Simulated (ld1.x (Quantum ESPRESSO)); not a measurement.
# Pseudopotential generation for carbon: TM, LDA (PW92)

Task: generate the file, and judge it by its errors in other configurations, its logarithmic derivatives, its ghosts and its cutoff.

The numbers are computed with ld1.x (Quantum ESPRESSO) 7.5 (LDA (PW92), scalar-relativistic, spin-unpolarised reference atom).

### 1 The design

Typed settings, in words:

| Item | Value |
| --- | --- |
| element | carbon (C, Z = 6) |
| type | norm-conserving Troullier–Martins (Kleinman–Bylander form) |
| frozen core | [He] |
| valence charge | 4 |
| reference configuration | 2s2 2p2 |
| partial waves | 2s (bound): rc 0.85 bohr; 2p (bound): rc 1.85 bohr; 3d channel at 0.05 Ry: rc 1.50 bohr |
| local potential | all-electron potential smoothed inside 0.75 bohr (lloc = -2) |
| core correction | not asked for |

The outer shells as boxes (Hund's rule for the drawing; the calculation is spin-unpolarised):

```
[He] core
2s [↑↓]
2p [↑ ][↑ ][  ]
```

An earlier all-electron run gives the scale for the radii.

All-electron outer shells of the reference configuration (LDA (PW92), scalar-relativistic, ld1.x):

```tsv
shell	level (eV)	outermost node (bohr)	outermost maximum (bohr)
1s	-270.81	–	0.18
2s	-13.64	0.38	1.22
2p	-5.42	–	1.19
```

### 2 Generation

C.in reads:

```
 &input
   title='C', zed=6., rel=1, dft='PW', iswitch=3,
   config='[He] 2s2 2p2 3d-2',
   nld=3, rlderiv=2.00, eminld=-3.0, emaxld=5.0, deld=0.02
 /
 &inputp
   pseudotype=2, tm=.true., lloc=-2, rcloc=0.75,
   nlcc=.false.,
   file_pseudopw='C.UPF', file_wfcaegen='ae.wfc', file_wfcncgen='nc.wfc', file_beta='beta', file_chi='chi'
 /
3
2S  1  0   2.00   0.00  0.85  0.85  0.0
2P  2  1   2.00   0.00  1.85  1.85  0.0
3D  3  2  -2.00   0.05  1.50  1.50  0.0
 &test
   configts(1)='2s2 2p2'
 /
```

The run is started by

```sh
ld1.x < C.in > C.out
```

The output, C.out (without the banner and most projector matrices):

```text
     Program LD1 v.7.5
     --------------------------- All-electron run ----------------------------

     C
     scalar relativistic calculation

     atomic number is  6.00
     dft =PW   lsd =0 sic =0 latt =0  beta=0.20 tr2=1.0E-14
     Exchange-correlation= PW
                           (   1   4   0   0   0   0   0)
     mesh =1073 r(mesh) = 100.30751 a.u. xmin = -7.00 dx = 0.01250
     1 Ry =  13.60569312 eV, c = 137.03599908

     n l     nl                  e(Ry)          e(Ha)          e(eV)
     1 0     1S 1( 2.00)       -19.9039        -9.9519      -270.8063
     2 0     2S 1( 2.00)        -1.0025        -0.5012       -13.6393
     2 1     2P 1( 2.00)        -0.3981        -0.1990        -5.4159

     final scf error:  4.4E-15 reached in  19 iterations

     Etot =     -74.881076 Ry,     -37.440538 Ha,   -1018.808934 eV

     Ekin =      74.470655 Ry,      37.235328 Ha,    1013.224880 eV
     Encl =    -175.161028 Ry,     -87.580514 Ha,   -2383.187201 eV
     Eh   =      35.268433 Ry,      17.634216 Ha,     479.851471 eV
     Exc  =      -9.459135 Ry,      -4.729567 Ha,    -128.698085 eV

     normalization and overlap integrals

     s(1S/1S) =  1.000000  <r> =   0.2727  <r2> =    0.1008  r(max) =   0.1752
     s(2S/2S) =  1.000000  <r> =   1.5827  <r2> =    3.0389  r(max) =   1.2162
     s(2P/2P) =  1.000000  <r> =   1.7940  <r2> =    4.2258  r(max) =   1.1862

     ------------------------ End of All-electron run ------------------------

     --------------------- Generating NC pseudopotential ---------------------

      Generating local potential from pseudized AE potential:
      Matching radius rcloc =   0.7500
      Enforcing V''(0)=0 (lloc=-2)

      Local pseudo, rcloc= 0.747 Estimated cut-off energy=    52.74 Ry

      Wfc   2S  rcut= 0.846  Using Troullier-Martins method

      Wfc   2P  rcut= 1.837  Using Troullier-Martins method

      Wfc   3D  rcut= 1.504  Using Troullier-Martins method

     ------------------- End of pseudopotential generation -------------------

     [... the all-electron block is printed once more ...]


     Computing logarithmic derivative in   1.99274
     Computing logarithmic derivative in   1.99274
     Computing the partial wave expansion
     R is outside the sphere for l=    0 j= 0.00
     R is outside the sphere for l=    1 j= 0.00
     R is outside the sphere for l=    2 j= 0.00

     ---------------------- Testing the pseudopotential ----------------------

     C
     scalar relativistic calculation

     atomic number is  6.00   valence charge is  4.00
     dft =PW   lsd =0 sic =0 latt =0  beta=0.20 tr2=1.0E-14
     mesh =1073 r(mesh) = 100.30751 xmin = -7.00 dx = 0.01250

     n l     nl             e AE (Ry)        e PS (Ry)    De AE-PS (Ry)
     1 0     2S   1( 2.00)       -1.00247       -1.00247       -0.00000
     2 1     2P   1( 2.00)       -0.39806       -0.39806        0.00000

     eps = 3.6E-15  iter =  4

     Etot =     -74.881076 Ry,     -37.440538 Ha,   -1018.808934 eV
     Etotps =   -10.664915 Ry,      -5.332457 Ha,    -145.103559 eV

     Ekin =       6.164200 Ry,       3.082100 Ha,      83.868216 eV
     Encl =     -23.842338 Ry,     -11.921169 Ha,    -324.391531 eV
     Ehrt =       8.702871 Ry,       4.351435 Ha,     118.408592 eV
     Ecxc =      -2.737643 Ry,      -1.368822 Ha,     -37.247532 eV
     Epseu=       1.047995 Ry,       0.523997 Ha,      14.258696 eV

     ---------------------- End of pseudopotential test ----------------------
```

Wall time 0.97 s (1 thread of Neoverse-V1, shared host). (Generation and the later configuration tests together.)

All-electron and pseudo partial waves u(r) = r·R(r), from the program's wave files:

```tsv
r (bohr)	2p AE	2p PS	2s AE	2s PS
0.093	0.0420	0.0172	-0.3241	0.0642
0.185	0.1301	0.0663	-0.3300	0.1269
0.278	0.2329	0.1431	-0.1976	0.1892
0.370	0.3324	0.2381	-0.0179	0.2513
0.463	0.4229	0.3434	0.1681	0.3196
0.555	0.4995	0.4467	0.3355	0.3991
0.648	0.5633	0.5410	0.4789	0.4943
0.740	0.6131	0.6176	0.5928	0.5939
0.833	0.6512	0.6746	0.6806	0.6806
0.925	0.6780	0.7108	0.7429	0.7429
1.018	0.6954	0.7293	0.7843	0.7843
1.110	0.7045	0.7336	0.8071	0.8071
1.203	0.7068	0.7281	0.8153	0.8153
1.295	0.7034	0.7169	0.8114	0.8114
1.388	0.6953	0.7024	0.7980	0.7980
1.480	0.6837	0.6867	0.7776	0.7776
1.573	0.6691	0.6699	0.7516	0.7516
1.665	0.6524	0.6525	0.7221	0.7221
1.758	0.6337	0.6338	0.6896	0.6896
1.850	0.6141	0.6141	0.6559	0.6559
1.943	0.5934	0.5934	0.6210	0.6210
2.035	0.5724	0.5724	0.5863	0.5863
2.128	0.5509	0.5509	0.5515	0.5515
2.220	0.5296	0.5296	0.5178	0.5178
2.313	0.5080	0.5080	0.4847	0.4847
2.405	0.4870	0.4870	0.4531	0.4531
```

(Part 1 of 2 ends here.)
